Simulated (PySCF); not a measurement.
# GaH3 (SMILES [H][Ga]([H])[H]): levels of theory compared

We compute a comparison of 6 runs (PBE/LANL2DZ, r2SCAN/LANL2DZ, BCCD(T)/LANL2DZ, CCSDT/LANL2DZ, NEVPT2(2,2)/LANL2DZ, QCISD(T)/LANL2DZ) of GaH3. Input form: a Python script.

The calculation is run with PySCF 2.14.0.

2 further runs of the same task are left out: 2 set aside as unsound or not needed.

## Step 1: The molecule

GaH3: 4 atoms, total charge 0, spin state singlet. SMILES: `[H][Ga]([H])[H]`. The Ga1–H4 distance was set to 2.350 Å, away from the relaxed value. At this shape a bond of the SMILES string is far longer than usual.

Bond lengths: Ga1–H2 1.567 Å, Ga1–H3 1.567 Å. Angles: H2–Ga1–H3 120.0°.

## Step 2: The energy at PBE/LANL2DZ (core potential) (run 1)

The input, input.py:

```python
from pyscf import gto, dft

system = gto.M(
    atom='''
Ga     0.403837     0.671092    -0.000065
H      1.970087     0.641892     0.012025
H     -0.353823     2.042042    -0.019965
H     -0.808110    -1.341930     0.003970
''',
    charge=0,
    spin=0,
    ecp={'Ga': 'lanl2dz'},
    max_memory=1860,
    basis='lanl2dz',
    verbose=4,
)

mf = dft.RKS(system, xc='pbe')
mf.grids.level = 5
mf.conv_tol = 1e-10
mf.kernel()
if not mf.converged:
    mf = mf.newton().run(mf.mo_coeff, mf.mo_occ)

e_final = mf.e_tot
print('E(%s) = %.9f' % ('PBE', e_final))
```

Run with:

```
$ OMP_NUM_THREADS=1 python input.py
```

Output:

```text
PySCF version 2.14.0

[... 73 lines left out ...]
converged SCF energy = -3.7467622683596
E(PBE) = -3.746762268
```

Wall time 2.2 s (1 thread of Arm Neoverse N1, shared host); peak memory 0.16 GiB.

## Step 3: The energy at r2SCAN/LANL2DZ (core potential) (run 2)

The input, geometry.xyz:

```xyz
4

Ga     0.403837     0.671092    -0.000065
H      1.970087     0.641892     0.012025
H     -0.353823     2.042042    -0.019965
H     -0.808110    -1.341930     0.003970
```

The input, calc.py:

```python
from pyscf import gto, dft

system = gto.M(
    atom='geometry.xyz',
    max_memory=1860,
    ecp={'Ga': 'lanl2dz'},
    spin=0,
    verbose=3,
    basis='lanl2dz',
)

mf = dft.RKS(system)
mf.xc = 'r2scan'
mf.conv_tol = 1e-10
mf.grids.level = 5
mf.kernel()
if not mf.converged:
    mf = mf.newton().run(mf.mo_coeff, mf.mo_occ)

e_tot = mf.e_tot
print('E(%s) = %.9f' % ('R2SCAN', e_tot))
```

Run with:

```
$ OMP_NUM_THREADS=1 python calc.py
```

Output:

```text
converged SCF energy = -3.74665366773262
E(R2SCAN) = -3.746653668
```

Run time: 3.3 s. Hardware: 1 thread of Arm Neoverse N1, shared host; peak memory 0.16 GiB.

## Step 4: The energy at BCCD(T)/LANL2DZ (core potential) (run 3)

The input, run.py:

```python
from pyscf import gto, cc
from pyscf.cc.bccd import bccd_kernel_

molecule = gto.Mole()
molecule.atom = [
    ('Ga', (0.403837, 0.671092, -0.000065)),
    ('H', (1.970087, 0.641892, 0.012025)),
    ('H', (-0.353823, 2.042042, -0.019965)),
    ('H', (-0.808110, -1.341930, 0.003970)),
]
molecule.max_memory = 1860
molecule.verbose = 4
molecule.basis = 'lanl2dz'
molecule.ecp = {'Ga': 'lanl2dz'}
molecule.charge = 0
molecule.build()

hf = molecule.RHF()
hf.conv_tol = 1e-10
hf.kernel()
if not hf.converged:
    hf = hf.newton().run(hf.mo_coeff, hf.mo_occ)

mycc = cc.CCSD(hf).run()
mycc = bccd_kernel_(mycc, diis=True)
e_t = mycc.ccsd_t()
energy = mycc.e_tot + e_t
print('E(%s) = %.9f' % ('BCCD(T)', energy))
```

Run with:

```
$ OMP_NUM_THREADS=1 python run.py
```

Output:

```text
PySCF version 2.14.0

[... 52 lines left out ...]
converged SCF energy = -3.60007169069039
[... 11 lines left out ...]
Init t2, MP2 energy = -3.64788827511453  E_corr(MP2) -0.0478165844241418
[... 10 lines left out ...]
CCSD converged
[... 23 lines left out ...]
CCSD converged
[... 21 lines left out ...]
CCSD converged
[... 20 lines left out ...]
CCSD converged
[... 3 lines left out ...]
******** <class 'pyscf.cc.ccsd.CCSD'> ********
CC2 = 0
CCSD nocc = 3, nmo = 14
max_cycle = 50
direct = 0
conv_tol = 1e-07
conv_tol_normt = 1e-05
diis_space = 6
diis_start_cycle = 0
diis_start_energy_diff = 1e+09
Init E_corr(CCSD) = -0.0758387317345822
cycle = 1  E_corr(CCSD) = -0.0758389328144384  dE = -2.01079856e-07  norm(t1,t2) = 1.21518e-05
cycle = 2  E_corr(CCSD) = -0.0758388886672333  dE = 4.4147205e-08  norm(t1,t2) = 2.36947e-06
CCSD converged
E(CCSD) = -3.673891921534786  E_corr = -0.07583888866723335
BCC iter:    3  E:      -3.673891921535  dE:   -1.090e-08  |t1|:    8.462e-07
CCSD(T) correction = -0.00122834351766103
E(BCCD(T)) = -3.675120265
```

Run time: 1.5 s. Hardware: 1 thread of Arm Neoverse N1, shared host; peak memory 0.12 GiB.

Runs 4 to 5 aren't shown in full; the table further down has their settings and results.

## Step 5: The energy at QCISD(T)/LANL2DZ (core potential) (run 6)

The input, input.py:

```python
from pyscf import gto, cc

mol = gto.M(
    atom='Ga 0.403837 0.671092 -0.000065; H 1.970087 0.641892 0.012025; H -0.353823 2.042042 -0.019965; H -0.808110 -1.341930 0.003970',
    ecp={'Ga': 'lanl2dz'},
    max_memory=1860,
    verbose=3,
    spin=0,
    basis='lanl2dz',
)

mf = mol.RHF()
mf.conv_tol = 1e-10
mf.kernel()
if not mf.converged:
    mf = mf.newton().run(mf.mo_coeff, mf.mo_occ)

mycc = cc.QCISD(mf)
mycc.kernel()
e_t = mycc.qcisd_t()
e_tot = mycc.e_tot + e_t
print('E(%s) = %.9f' % ('QCISD(T)', e_tot))
```

Run with:

```
$ OMP_NUM_THREADS=1 python input.py
```

Output:

```text
converged SCF energy = -3.60007169069039
E(QCISD) = -3.673983929229519  E_corr = -0.07391223853912693
QCISD(T) correction = -0.00114674292710645
E(QCISD(T)) = -3.675130672
```

It took 1.1 s on 1 thread of Arm Neoverse N1, shared host; peak memory 0.12 GiB.

## Step 6: All runs side by side

| run | level | integration grid | frozen core orbitals | energy (Eh) | dipole moment (D) of the reference | HOMO energy (eV) | LUMO energy (eV) | wall time |
| --- | --- | --- | --- | --- | --- | --- | --- | --- |
| 1 | PBE/LANL2DZ (core potential) | 5 | – | -3.746762 | 1.20 | -6.22 | -2.88 | 2.2 s |
| 2 | r2SCAN/LANL2DZ (core potential) | 5 | – | -3.746654 | 1.29 | -6.45 | -2.55 | 3.3 s |
| 3 | BCCD(T)/LANL2DZ (core potential) | – | 0 | -3.675120 | – | – | – | 1.5 s |
| 4 | CCSDT/LANL2DZ (core potential) | – | 0 | -3.675708 | 1.47 | -9.53 | 0.48 | 1.3 s |
| 5 | NEVPT2(2,2)/LANL2DZ (core potential) | – | – | -3.661578 | 1.47 | -9.53 | 0.48 | 1.4 s |
| 6 | QCISD(T)/LANL2DZ (core potential) | – | 0 | -3.675131 | 1.47 | -9.53 | 0.48 | 1.1 s |

## Step 7: What came out

| quantity | value |
| --- | --- |
| run 6: total energy | -3.67513 Eh |
| run 6: dipole moment (Hartree–Fock density) | 1.47 D |
| run 6: HOMO energy (Hartree–Fock orbitals) | -9.53 eV |
| run 6: LUMO energy (Hartree–Fock orbitals) | 0.48 eV |
| run 6: HOMO–LUMO gap (Hartree–Fock orbitals) | 10.01 eV |
| run 6: correlation energy | -75.1 mEh |
| run 6: (T) correction | -1.15 mEh |
| run 6: T1 diagnostic | 0.017 |

Totals of different functionals can't be ranked against each other. All runs together took 11 s, the longest 3.3 s.
